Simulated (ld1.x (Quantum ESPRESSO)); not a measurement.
**Fluorine: generating and testing a TM potential**

Do these settings give a usable potential? It is generated, then checked for transferability, scattering, ghosts and hardness.

Program: ld1.x (Quantum ESPRESSO) 7.5. Reference atom: PBE, scalar-relativistic, spherical and spin-unpolarised. All values are calculated.

### Step 1. The design

Typed settings, in words:

```json
{
  "element": "fluorine (F, Z = 9)",
  "type": "norm-conserving Troullier–Martins (Kleinman–Bylander form)",
  "frozen core": "[He]",
  "valence charge": "7",
  "reference configuration": "2s2 2p5",
  "partial waves": "2s (bound): rc 0.80 bohr; 2p (bound): rc 0.95 bohr; 3d channel at 0.15 Ry: rc 0.95 bohr",
  "local potential": "all-electron potential smoothed inside 0.70 bohr (lloc = -1)",
  "core correction": "not asked for"
}
```

### Step 2. Generating the potential

The input, F.in:

```
 &input
   title='F', zed=9., rel=1, dft='PBE', iswitch=3,
   config='[He] 2s2 2p5 3d-2',
   nld=3, rlderiv=1.05, eminld=-4.0, emaxld=5.0, deld=0.02
 /
 &inputp
   pseudotype=2, tm=.true., lloc=-1, rcloc=0.70,
   nlcc=.false.,
   file_pseudopw='F.UPF', file_wfcaegen='ae.wfc', file_wfcncgen='nc.wfc', file_beta='beta', file_chi='chi'
 /
3
2S  1  0   2.00   0.00  0.80  0.80  0.0
2P  2  1   5.00   0.00  0.95  0.95  0.0
3D  3  2  -2.00   0.15  0.95  0.95  0.0
 &test
   configts(1)='2s2 2p5'
 /
```

On the command line:

```bash
$ ld1.x < F.in > F.out
```

Output in F.out (without the banner and most projector matrices):

```text
     Program LD1 v.7.5
     --------------------------- All-electron run ----------------------------

     F
     scalar relativistic calculation

     atomic number is  9.00
     dft =PBE   lsd =0 sic =0 latt =0  beta=0.20 tr2=1.0E-14
     Exchange-correlation= PBE
                           (   1   4   3   4   0   0   0)
     mesh =1105 r(mesh) =  99.76081 a.u. xmin = -7.00 dx = 0.01250
     1 Ry =  13.60569312 eV, c = 137.03599908

     n l     nl                  e(Ry)          e(Ha)          e(eV)
     1 0     1S 1( 2.00)       -48.7570       -24.3785      -663.3734
     2 0     2S 1( 2.00)        -2.1976        -1.0988       -29.8996
     2 1     2P 1( 5.00)        -0.8167        -0.4083       -11.1117

     final scf error:  6.3E-15 reached in  26 iterations

     Etot =    -199.489330 Ry,     -99.744665 Ha,   -2714.190600 eV

     Ekin =     199.322998 Ry,      99.661499 Ha,    2711.927538 eV
     Encl =    -477.724055 Ry,    -238.862027 Ha,   -6499.766885 eV
     Eh   =      99.339620 Ry,      49.669810 Ha,    1351.584389 eV
     Exc  =     -20.427893 Ry,     -10.213946 Ha,    -277.935642 eV

     normalization and overlap integrals

     s(1S/1S) =  1.000000  <r> =   0.1763  <r2> =    0.0420  r(max) =   0.1139
     s(2S/2S) =  1.000000  <r> =   1.0034  <r2> =    1.2282  r(max) =   0.7617
     s(2P/2P) =  1.000000  <r> =   1.1050  <r2> =    1.6384  r(max) =   0.7066

     ------------------------ End of All-electron run ------------------------

     --------------------- Generating NC pseudopotential ---------------------

      Generating local potential from pseudized AE potential:
      Matching radius rcloc =   0.7000

      Local pseudo, rcloc= 0.707 Estimated cut-off energy=    48.44 Ry

      Wfc   2S  rcut= 0.801  Using Troullier-Martins method

      Wfc   2P  rcut= 0.954  Using Troullier-Martins method

      Wfc   3D  rcut= 0.954  Using Troullier-Martins method

     ------------------- End of pseudopotential generation -------------------

     [... the all-electron block is printed once more ...]


     Computing logarithmic derivative in   1.04765
     Computing logarithmic derivative in   1.04765
     Computing the partial wave expansion
     R is outside the sphere for l=    0 j= 0.00
     R is outside the sphere for l=    1 j= 0.00
     R is outside the sphere for l=    2 j= 0.00

     ---------------------- Testing the pseudopotential ----------------------

     F
     scalar relativistic calculation

     atomic number is  9.00   valence charge is  7.00
     dft =PBE   lsd =0 sic =0 latt =0  beta=0.20 tr2=1.0E-14
     mesh =1105 r(mesh) =  99.76081 xmin = -7.00 dx = 0.01250

     n l     nl             e AE (Ry)        e PS (Ry)    De AE-PS (Ry)
     1 0     2S   1( 2.00)       -2.19758       -2.19764        0.00006
     2 1     2P   1( 5.00)       -0.81670       -0.81672        0.00002

     eps = 3.3E-15  iter =  6

     Etot =    -199.489330 Ry,     -99.744665 Ha,   -2714.190600 eV
     Etotps =   -48.136538 Ry,     -24.068269 Ha,    -654.930961 eV

     Ekin =      35.683738 Ry,      17.841869 Ha,     485.501985 eV
     Encl =    -116.344716 Ry,     -58.172358 Ha,   -1582.950502 eV
     Ehrt =      42.318869 Ry,      21.159435 Ha,     575.777548 eV
     Ecxc =      -8.988100 Ry,      -4.494050 Ha,    -122.289335 eV
     Epseu=      -0.806328 Ry,      -0.403164 Ha,     -10.970657 eV

     ---------------------- End of pseudopotential test ----------------------
```

Run time: 0.65 s. Hardware: 1 thread of Neoverse-V2, shared host. (Generation and the later configuration tests together.)

All-electron and pseudo partial waves u(r) = r·R(r), from the program's wave files:

| r (bohr) | 2s AE | 2s PS | 2p AE | 2p PS |
| --- | --- | --- | --- | --- |
| 0.047 | -0.3702 | 0.0585 | 0.0384 | 0.0178 |
| 0.095 | -0.4513 | 0.1197 | 0.1278 | 0.0710 |
| 0.142 | -0.3731 | 0.1823 | 0.2359 | 0.1526 |
| 0.190 | -0.2136 | 0.2505 | 0.3504 | 0.2584 |
| 0.237 | -0.0263 | 0.3225 | 0.4571 | 0.3747 |
| 0.285 | 0.1684 | 0.4024 | 0.5555 | 0.4961 |
| 0.332 | 0.3471 | 0.4866 | 0.6394 | 0.6082 |
| 0.380 | 0.5095 | 0.5776 | 0.7118 | 0.7080 |
| 0.427 | 0.6456 | 0.6688 | 0.7701 | 0.7867 |
| 0.475 | 0.7603 | 0.7595 | 0.8174 | 0.8462 |
| 0.522 | 0.8495 | 0.8408 | 0.8527 | 0.8849 |
| 0.570 | 0.9190 | 0.9110 | 0.8784 | 0.9078 |
| 0.617 | 0.9681 | 0.9635 | 0.8948 | 0.9176 |
| 0.665 | 1.0012 | 0.9996 | 0.9037 | 0.9188 |
| 0.712 | 1.0193 | 1.0190 | 0.9060 | 0.9145 |
| 0.760 | 1.0257 | 1.0257 | 0.9027 | 0.9065 |
| 0.807 | 1.0219 | 1.0219 | 0.8950 | 0.8962 |
| 0.855 | 1.0099 | 1.0099 | 0.8833 | 0.8835 |
| 0.902 | 0.9915 | 0.9915 | 0.8689 | 0.8689 |
| 0.950 | 0.9676 | 0.9676 | 0.8517 | 0.8517 |
| 0.997 | 0.9402 | 0.9402 | 0.8329 | 0.8329 |
| 1.045 | 0.9092 | 0.9092 | 0.8124 | 0.8124 |
| 1.092 | 0.8768 | 0.8768 | 0.7912 | 0.7912 |
| 1.140 | 0.8422 | 0.8422 | 0.7687 | 0.7687 |
| 1.187 | 0.8075 | 0.8075 | 0.7463 | 0.7463 |
| 1.235 | 0.7717 | 0.7717 | 0.7231 | 0.7231 |

### Step 3. Configuration tests

The input, F.test.in:

```
 &input
   title='F', zed=9., rel=1, dft='PBE', iswitch=2,
   config='[He] 2s2 2p5 3d-2'
 /
 &test
   file_pseudo='F.UPF', nconf=8,
   configts(1)='2s2 2p5',
   configts(2)='2s2 2p4',
   configts(3)='2s2 2p3',
   configts(4)='2s2 2p2',
   configts(5)='2s2 2p1',
   configts(6)='2s2 2p5.3',
   configts(7)='2s1 2p5',
   configts(8)='2s2 2p4.5'
 /
```

On the command line:

```bash
$ ld1.x < F.test.in > F.test.out
```

F.test.out, the pseudopotential blocks:

```text
     ---------------------- Testing the pseudopotential ----------------------

     F
     scalar relativistic calculation

     atomic number is  9.00   valence charge is  7.00
     dft =PBE   lsd =0 sic =0 latt =0  beta=0.20 tr2=1.0E-14
     mesh =1105 r(mesh) =  99.76081 xmin = -7.00 dx = 0.01250

     n l     nl             e AE (Ry)        e PS (Ry)    De AE-PS (Ry)
     1 0     2S   1( 2.00)       -2.19758       -2.19764        0.00006
     2 1     2P   1( 5.00)       -0.81670       -0.81672        0.00002

     eps = 2.6E-17  iter =  6

     Etot =    -199.489330 Ry,     -99.744665 Ha,   -2714.190600 eV
     Etotps =   -48.136537 Ry,     -24.068269 Ha,    -654.930955 eV

     Ekin =      35.683738 Ry,      17.841869 Ha,     485.501991 eV
     Encl =    -116.344716 Ry,     -58.172358 Ha,   -1582.950501 eV
     Ehrt =      42.318869 Ry,      21.159435 Ha,     575.777547 eV
     Ecxc =      -8.988100 Ry,      -4.494050 Ha,    -122.289335 eV
     Epseu=      -0.806328 Ry,      -0.403164 Ha,     -10.970657 eV

     ---------------------- End of pseudopotential test ----------------------

     ---------------------- Testing the pseudopotential ----------------------

     F
     [...]
     n l     nl             e AE (Ry)        e PS (Ry)    De AE-PS (Ry)
     1 0     2S   1( 2.00)       -3.48292       -3.48379        0.00087
     2 1     2P   1( 4.00)       -2.08065       -2.07993       -0.00072

     eps = 2.3E-15  iter = 11

     Etot =    -198.064175 Ry,     -99.032088 Ha,   -2694.800384 eV
     Etotps =   -46.711493 Ry,     -23.355747 Ha,    -635.542245 eV
     dEtot_ae =       1.425155 Ry
     dEtot_ps =       1.425044 Ry,   Delta E=       0.000111 Ry

     [...]
     ---------------------- End of pseudopotential test ----------------------

     ---------------------- Testing the pseudopotential ----------------------

     F
     [...]
     n l     nl             e AE (Ry)        e PS (Ry)    De AE-PS (Ry)
     1 0     2S   1( 2.00)       -4.99731       -4.99827        0.00096
     2 1     2P   1( 3.00)       -3.60167       -3.59677       -0.00490

     eps = 1.2E-15  iter = 11

     Etot =    -195.242940 Ry,     -97.621470 Ha,   -2656.415526 eV
     Etotps =   -43.892474 Ry,     -21.946237 Ha,    -597.187534 eV
     dEtot_ae =       4.246390 Ry
     dEtot_ps =       4.244063 Ry,   Delta E=       0.002326 Ry

     [...]
     ---------------------- End of pseudopotential test ----------------------

     ---------------------- Testing the pseudopotential ----------------------

     F
     [...]
     n l     nl             e AE (Ry)        e PS (Ry)    De AE-PS (Ry)
     1 0     2S   1( 2.00)       -6.70364       -6.70160       -0.00203
     2 1     2P   1( 2.00)       -5.34782       -5.32990       -0.01792  !

     eps = 2.6E-15  iter = 20

     Etot =    -190.786158 Ry,     -95.393079 Ha,   -2595.777923 eV
     Etotps =   -39.445859 Ry,     -19.722929 Ha,    -536.688246 eV
     dEtot_ae =       8.703171 Ry
     dEtot_ps =       8.690679 Ry,   Delta E=       0.012492 Ry

     [...]
     ---------------------- End of pseudopotential test ----------------------

     ---------------------- Testing the pseudopotential ----------------------

     F
     [...]
     n l     nl             e AE (Ry)        e PS (Ry)    De AE-PS (Ry)
     1 0     2S   1( 2.00)       -8.57765       -8.56475       -0.01290  !
     2 1     2P   1( 1.00)       -7.29740       -7.24682       -0.05058  !

     eps = 2.9E-15  iter = 12

     Etot =    -184.479831 Ry,     -92.239915 Ha,   -2509.975963 eV
     Etotps =   -33.171212 Ry,     -16.585606 Ha,    -451.317327 eV
     dEtot_ae =      15.009499 Ry
     dEtot_ps =      14.965326 Ry,   Delta E=       0.044173 Ry

     [...]
     ---------------------- End of pseudopotential test ----------------------

     ---------------------- Testing the pseudopotential ----------------------

     F
     [...]
     n l     nl             e AE (Ry)        e PS (Ry)    De AE-PS (Ry)
     1 0     2S   1( 2.00)       -1.86725       -1.86713       -0.00012
     2 1     2P   1( 5.30)       -0.49676       -0.49678        0.00002

     eps = 3.8E-15  iter = 11

     Etot =    -199.685554 Ry,     -99.842777 Ha,   -2716.860368 eV
     Etotps =   -48.332788 Ry,     -24.166394 Ha,    -657.601080 eV
     dEtot_ae =      -0.196224 Ry
     dEtot_ps =      -0.196251 Ry,   Delta E=       0.000026 Ry

     [...]
     ---------------------- End of pseudopotential test ----------------------

     ---------------------- Testing the pseudopotential ----------------------

     F
     [...]
     n l     nl             e AE (Ry)        e PS (Ry)    De AE-PS (Ry)
     1 0     2S   1( 1.00)       -3.49542       -3.49565        0.00023
     2 1     2P   1( 5.00)       -2.08974       -2.09106        0.00132

     eps = 1.1E-15  iter = 11

     Etot =    -196.660171 Ry,     -98.330085 Ha,   -2675.697932 eV
     Etotps =   -45.307298 Ry,     -22.653649 Ha,    -616.437191 eV
     dEtot_ae =       2.829159 Ry
     dEtot_ps =       2.829239 Ry,   Delta E=      -0.000081 Ry

     [...]
     ---------------------- End of pseudopotential test ----------------------

     ---------------------- Testing the pseudopotential ----------------------

     F
     [...]
     n l     nl             e AE (Ry)        e PS (Ry)    De AE-PS (Ry)
     1 0     2S   1( 2.00)       -2.80814       -2.80860        0.00046
     2 1     2P   1( 4.50)       -1.41356       -1.41342       -0.00013

     eps = 7.3E-16  iter = 11

     Etot =    -198.934914 Ry,     -99.467457 Ha,   -2706.647396 eV
     Etotps =   -47.582097 Ry,     -23.791048 Ha,    -647.387408 eV
     dEtot_ae =       0.554415 Ry
     dEtot_ps =       0.554440 Ry,   Delta E=      -0.000025 Ry

     [...]
     ---------------------- End of pseudopotential test ----------------------
```

Energies count from the reference configuration 2s2 2p5; the error is all-electron less pseudo.

```tsv
valence configuration	charge	ΔE all-electron (eV)	error AE − PS (meV)
2s2 2p4	+1	19.390	+1.5
2s2 2p3	+2	57.775	+32
2s2 2p2	+3	118.413	+170
2s2 2p1	+4	204.215	+601
2s2 2p5.3	-0.3	-2.670	+0.4
2s1 2p5	+1	38.493	-1.1
2s2 2p4.5	+0.5	7.543	-0.3
```

### Step 4. Scattering by logarithmic derivatives

Taken from the files of the generation run. The phase is arctan(r·u′/u) with u = r·R, unwrapped, with energies in Ry. A pole is an energy at which the radial function vanishes at the test radius. The pseudo phase is shifted by a multiple of π to meet the all-electron one at the reference energy. Levels narrower than the energy grid can be missing from the poles. The last column is the largest difference on the grid between −1 and +1 Ry.

| channel | radius (bohr) | reference (Ry) | poles AE | poles PS | window around the reference with phases within 0.05 rad (Ry) | largest difference near zero (rad) |
| --- | --- | --- | --- | --- | --- | --- |
| s | 1.05 | -2.20 | 3.98 | 3.87 | the whole range | 0.002 |
| p | 1.05 | -0.82 | 3.74 | 3.79 | the whole range | 0.001 |
| d | 1.05 | 0.15 | none | none | the whole range | 0.000 |

Phases (rad) along the scan:

| E (Ry) | s AE | s PS | p AE | p PS |
| --- | --- | --- | --- | --- |
| -4.00 | 0.335 | 0.333 | 0.898 | 0.899 |
| -3.52 | 0.093 | 0.092 | 0.815 | 0.816 |
| -3.04 | -0.186 | -0.187 | 0.702 | 0.703 |
| -2.56 | -0.466 | -0.466 | 0.546 | 0.547 |
| -2.08 | -0.709 | -0.709 | 0.328 | 0.329 |
| -1.60 | -0.901 | -0.901 | 0.037 | 0.037 |
| -1.12 | -1.048 | -1.048 | -0.304 | -0.304 |
| -0.64 | -1.159 | -1.160 | -0.628 | -0.628 |
| -0.16 | -1.245 | -1.246 | -0.885 | -0.885 |
| 0.32 | -1.313 | -1.314 | -1.073 | -1.072 |
| 0.80 | -1.367 | -1.369 | -1.208 | -1.207 |
| 1.28 | -1.412 | -1.415 | -1.308 | -1.306 |
| 1.76 | -1.450 | -1.453 | -1.383 | -1.382 |
| 2.24 | -1.482 | -1.486 | -1.443 | -1.441 |
| 2.72 | -1.511 | -1.514 | -1.492 | -1.489 |
| 3.20 | -1.536 | -1.540 | -1.532 | -1.529 |
| 3.68 | -1.558 | -1.562 | -1.567 | -1.563 |
| 4.16 | -1.578 | -1.583 | -1.597 | -1.594 |
| 4.64 | -1.597 | -1.602 | -1.625 | -1.621 |

### Step 5. Plane-wave convergence, by spherical Bessel functions

A separate test, outside the generator: the pseudo-atom's Hamiltonian at the reference potential is diagonalised in spherical Bessel functions j_l(qr) that vanish at 20 bohr, with q² up to the cutoff.

All-electron valence levels (Ry): 2s -2.1976, 2p -0.8167. The lowest levels of each channel (Ry) by cutoff; the last column sums, over occupied levels, occupation times the distance from the level at 400 Ry. A positive value at high cutoff is not a bound level.

| cutoff (Ry) | s #1 | p #1 | d #1 | f #1 | Σ f·Δε (mRy) |
| --- | --- | --- | --- | --- | --- |
| 8 | -1.9419 | -0.0087 | 0.0806 | 0.1213 | 4551.5 |
| 15 | -2.0286 | -0.1131 | 0.0806 | 0.1213 | 3855.9 |
| 25 | -2.0385 | -0.2743 | 0.0806 | 0.1213 | 3030.3 |
| 40 | -2.1065 | -0.4775 | 0.0806 | 0.1213 | 1878.0 |
| 55 | -2.1582 | -0.6326 | 0.0806 | 0.1213 | 999.4 |
| 70 | -2.1827 | -0.7275 | 0.0806 | 0.1213 | 476.0 |
| 100 | -2.1932 | -0.8046 | 0.0806 | 0.1213 | 69.3 |
| 140 | -2.1939 | -0.8161 | 0.0806 | 0.1213 | 10.7 |
| 160 | -2.1950 | -0.8163 | 0.0806 | 0.1213 | 7.6 |
| 200 | -2.1970 | -0.8164 | 0.0806 | 0.1213 | 2.9 |
| 230 | -2.1974 | -0.8166 | 0.0806 | 0.1213 | 1.0 |
| 300 | -2.1975 | -0.8167 | 0.0806 | 0.1213 | 0.3 |
| 400 | -2.1976 | -0.8167 | 0.0806 | 0.1213 | 0.0 |

The sum stays within 10 mRy from 160 Ry and within 1 mRy from 230 Ry. The sum leaves out empty levels, which can need more. Ghost test: no level below the all-electron spectrum of its channel (s, p, d, f tested).

### Step 6. Results

| quantity | value |
| --- | --- |
| cutoffs for 10 and 1 mRy, occupied levels | 160 Ry and 230 Ry |
| bound ghosts | none found |
| largest test error (AE − PS) | +601 meV, for 2s2 2p1 |
| largest phase difference near zero energy, channels read | 0.002 rad |

What this shows: By total energies transferability is fair for so large an energy: the largest error is 601 meV on 204.2 eV, for 2s2 2p1. That test lies far up in energy; among those under 40 eV, nearer to bonding, the largest error is 1.5 meV. By its cutoff, 160 Ry for the looser tolerance, it is very hard. The slowest occupied level is 2s: taken alone it needs 200 Ry to come within 1 mRy, against 140 Ry for 2p. It is free of bound ghosts as far as tested. Near zero energy the phases of the channels with partial waves agree within 0.002 rad. All of this concerns the isolated atom, not yet a solid.
